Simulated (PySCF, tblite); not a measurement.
# C₉H₆N₂: deprotonation, part 3 of 3

tblite 0.8.0 and PySCF 2.14.0. Atoms count from 0. The steps go on from the part before.

## 22. Single point (C₉H₆N₂): wB97M-D3(BJ)/cc-pVDZ in methanol

Geometry: PBE0-D3(BJ)/ma-def2-SVP.

Job settings and geometry (Å):

```
{"job": {"kind": "sp", "xc": "wB97M", "basis": "cc-pVDZ", "d3": "d3bj", "grid": 3, "solvent": "methanol"}, "charge": 0, "multiplicity": 1}
N      2.516477    -1.847219     1.941443
C      2.223118    -1.024493     1.184631
C      1.825841     0.029083     0.240964
C      2.494453    -0.160495    -1.053903
N      3.004315    -0.290721    -2.082936
C      0.310327     0.114409     0.087357
C     -0.413691    -0.990748    -0.366339
C     -1.795362    -0.901512    -0.509228
C     -2.457040     0.288293    -0.200922
C     -1.733813     1.389823     0.251429
C     -0.349160     1.303630     0.395872
H      2.194249     0.984077     0.653974
H      0.103011    -1.923612    -0.607186
H     -2.359963    -1.766649    -0.863459
H     -3.541436     0.355237    -0.313720
H     -2.246663     2.322756     0.495132
H      0.217325     2.168457     0.751051
```

Output:

```text
final grid: 213720 points
cycle   1  E = -456.2302430139  dE = -1.410e-03  |g| = 6.764e-02  |ddm| = 2.376e-01
cycle   2  E = -456.2293808265  dE =  8.622e-04  |g| = 9.335e-02  |ddm| = 2.199e-01
cycle   3  E = -456.2312241985  dE = -1.843e-03  |g| = 6.456e-03  |ddm| = 1.145e-01
cycle   4  E = -456.2312376321  dE = -1.343e-05  |g| = 2.608e-03  |ddm| = 2.156e-02
cycle   5  E = -456.2312401115  dE = -2.479e-06  |g| = 5.127e-04  |ddm| = 1.006e-02
cycle   6  E = -456.2312402339  dE = -1.224e-07  |g| = 2.071e-04  |ddm| = 1.805e-03
cycle   7  E = -456.2312402592  dE = -2.526e-08  |g| = 6.997e-05  |ddm| = 7.354e-04
cycle   8  E = -456.2312402632  dE = -4.041e-09  |g| = 2.556e-05  |ddm| = 2.509e-04
converged SCF energy = -456.2312402632
```

Wall time 35 s (1 thread of Arm Neoverse V2, shared host); peak memory 1.2 GiB.

## 23. Single point (C9H5N2−): wB97M-D3(BJ)/cc-pVDZ in methanol

Geometry: PBE0-D3(BJ)/ma-def2-SVP.

Job settings and geometry (Å):

```
{"job": {"kind": "sp", "xc": "wB97M", "basis": "cc-pVDZ", "d3": "d3bj", "grid": 3, "solvent": "methanol"}, "charge": -1, "multiplicity": 1}
N      2.610728    -2.712371     0.638083
C      2.224248    -1.637119     0.381908
C      1.720567    -0.359584     0.077345
C      2.635858     0.687529    -0.133617
N      3.371769     1.580229    -0.314662
C      0.292971    -0.127896    -0.014980
C     -0.642839    -1.169988     0.192325
C     -2.011403    -0.942317     0.103262
C     -2.515562     0.327822    -0.195263
C     -1.603887     1.368105    -0.403239
C     -0.233381     1.151363    -0.316625
H     -0.271285    -2.171041     0.426620
H     -2.700109    -1.776485     0.270888
H     -3.592264     0.502710    -0.264146
H     -1.968306     2.373147    -0.638498
H      0.460780     1.979310    -0.483026
```

Output:

```text
final grid: 203912 points
cycle   1  E = -455.7676543064  dE = -2.418e-03  |g| = 3.241e-02  |ddm| = 3.103e-01
cycle   2  E = -455.7679630968  dE = -3.088e-04  |g| = 2.707e-02  |ddm| = 1.315e-01
cycle   3  E = -455.7681583275  dE = -1.952e-04  |g| = 9.261e-03  |ddm| = 4.632e-02
cycle   4  E = -455.7682009123  dE = -4.258e-05  |g| = 4.862e-03  |ddm| = 3.404e-02
cycle   5  E = -455.7682131913  dE = -1.228e-05  |g| = 1.167e-03  |ddm| = 1.559e-02
cycle   6  E = -455.7682145471  dE = -1.356e-06  |g| = 4.888e-04  |ddm| = 5.447e-03
cycle   7  E = -455.7682148681  dE = -3.210e-07  |g| = 1.403e-04  |ddm| = 3.241e-03
cycle   8  E = -455.7682148829  dE = -1.485e-08  |g| = 5.082e-05  |ddm| = 5.107e-04
cycle   9  E = -455.7682148858  dE = -2.858e-09  |g| = 1.607e-05  |ddm| = 2.644e-04
converged SCF energy = -455.7682148858
```

Run time: 34 s. Hardware: 1 thread of Arm Neoverse V2, shared host; peak memory 1.1 GiB.

## 24. Deprotonation: wB97M-D3(BJ)/cc-pVDZ

This step combines the energies above: geometries from PBE0-D3(BJ)/ma-def2-SVP, zero-point and thermal terms from GFN2-xTB.

Job settings and geometry (Å):

```
{"job": {"kind": "ac", "geom": {"xc": "PBE0", "basis": "ma-def2-SVP", "d3": "d3bj", "grid": 1}, "level": {"xc": "wB97M", "basis": "cc-pVDZ", "d3": "d3bj", "grid": 3, "solvents": ["methanol"]}}, "charge": 0, "multiplicity": 1}
N      2.516477    -1.847219     1.941443
C      2.223118    -1.024493     1.184631
C      1.825841     0.029083     0.240964
C      2.494453    -0.160495    -1.053903
N      3.004315    -0.290721    -2.082936
C      0.310327     0.114409     0.087357
C     -0.413691    -0.990748    -0.366339
C     -1.795362    -0.901512    -0.509228
C     -2.457040     0.288293    -0.200922
C     -1.733813     1.389823     0.251429
C     -0.349160     1.303630     0.395872
H      2.194249     0.984077     0.653974
H      0.103011    -1.923612    -0.607186
H     -2.359963    -1.766649    -0.863459
H     -3.541436     0.355237    -0.313720
H     -2.246663     2.322756     0.495132
H      0.217325     2.168457     0.751051
```

Output (the driver's rows laid out field by field):

```text
deprotonation site by site, wB97M-D3(BJ)/cc-pVDZ // PBE0-D3(BJ)/ma-def2-SVP

row 1
  formula                 C9H5N2
  charge                  -1
  multiplicity            1
  smiles                  N#CC(=C=[N-])c1ccccc1
  kept                    yes
  pieces                  1
  point_group             C2v
  atom                    2
  element                 C
  electronic              1382.69
  enthalpy                1356.24
  free_energy             1327.45
  solution                methanol 1160.44
  share_gas               1.0
  share_solution          methanol 1.0
```

Run time: 2.2 min. Hardware: 1 thread of Arm Neoverse V2, shared host; peak memory 1.1 GiB.

Energy needed to remove a proton (kJ/mol, gas phase, 298 K for the thermal columns):

| site | product | electronic | enthalpy | free energy |
| --- | --- | --- | --- | --- |
| C2 | N#CC(=C=[N-])c1ccccc1 | 1382.7 | 1356.2 | 1327.5 |

Free energies in a continuum (kJ/mol, same sign; the bare proton is left unsolvated, so these are no solution acidities or basicities): methanol: C2 1160.4.

## 25. What came out

What follows sums up all 3 parts.

| quantity | value |
| --- | --- |
| strongest single infrared mode (GFN2-xTB) | 2400 cm⁻¹, 287 km/mol |
| zero-point energy (GFN2-xTB) | 76.6 kcal/mol |
| point group | C1 |
| rotational constants (main isotopes) | 1.90, 0.77, 0.69 GHz |
| ΔH of deprotonation, C2 (wB97X-D3(BJ)/ma-def2-SVP) | 1336.4 kJ/mol |
| ΔH of deprotonation, C2 (PBE0-D3(BJ)/def2-SV(P)) | 1328.1 kJ/mol |
| ΔH of deprotonation, C2 (wB97M-D3(BJ)/cc-pVDZ) | 1356.2 kJ/mol |

**Reading.** No mode is imaginary among the 45: a minimum at this level. The strongest single mode, at 2400 cm⁻¹, is carried by C3, C1, N4, N0. Unscaled tight-binding wavenumbers are off by several per cent, some by more. Its intensities can rank the bands wrongly. Relaxing lowered the energy by 0.091 eV in 4 steps; the close pair that moved most is C1–C2, from 1.450 to 1.469 Å (PBE0/ma-def2-SVP). No frequency check was run at this level, so the end point may be a saddle. The ΔH of deprotonation at C2 is 1336.4 kJ/mol at wB97X-D3(BJ)/ma-def2-SVP; zero-point and thermal terms move it by -26.4 kJ/mol from the electronic value. def2-SV(P) has no diffuse functions, so free anions lie too high and their energies here are off. cc-pVDZ has no diffuse functions, so free anions lie too high and their energies here are off.
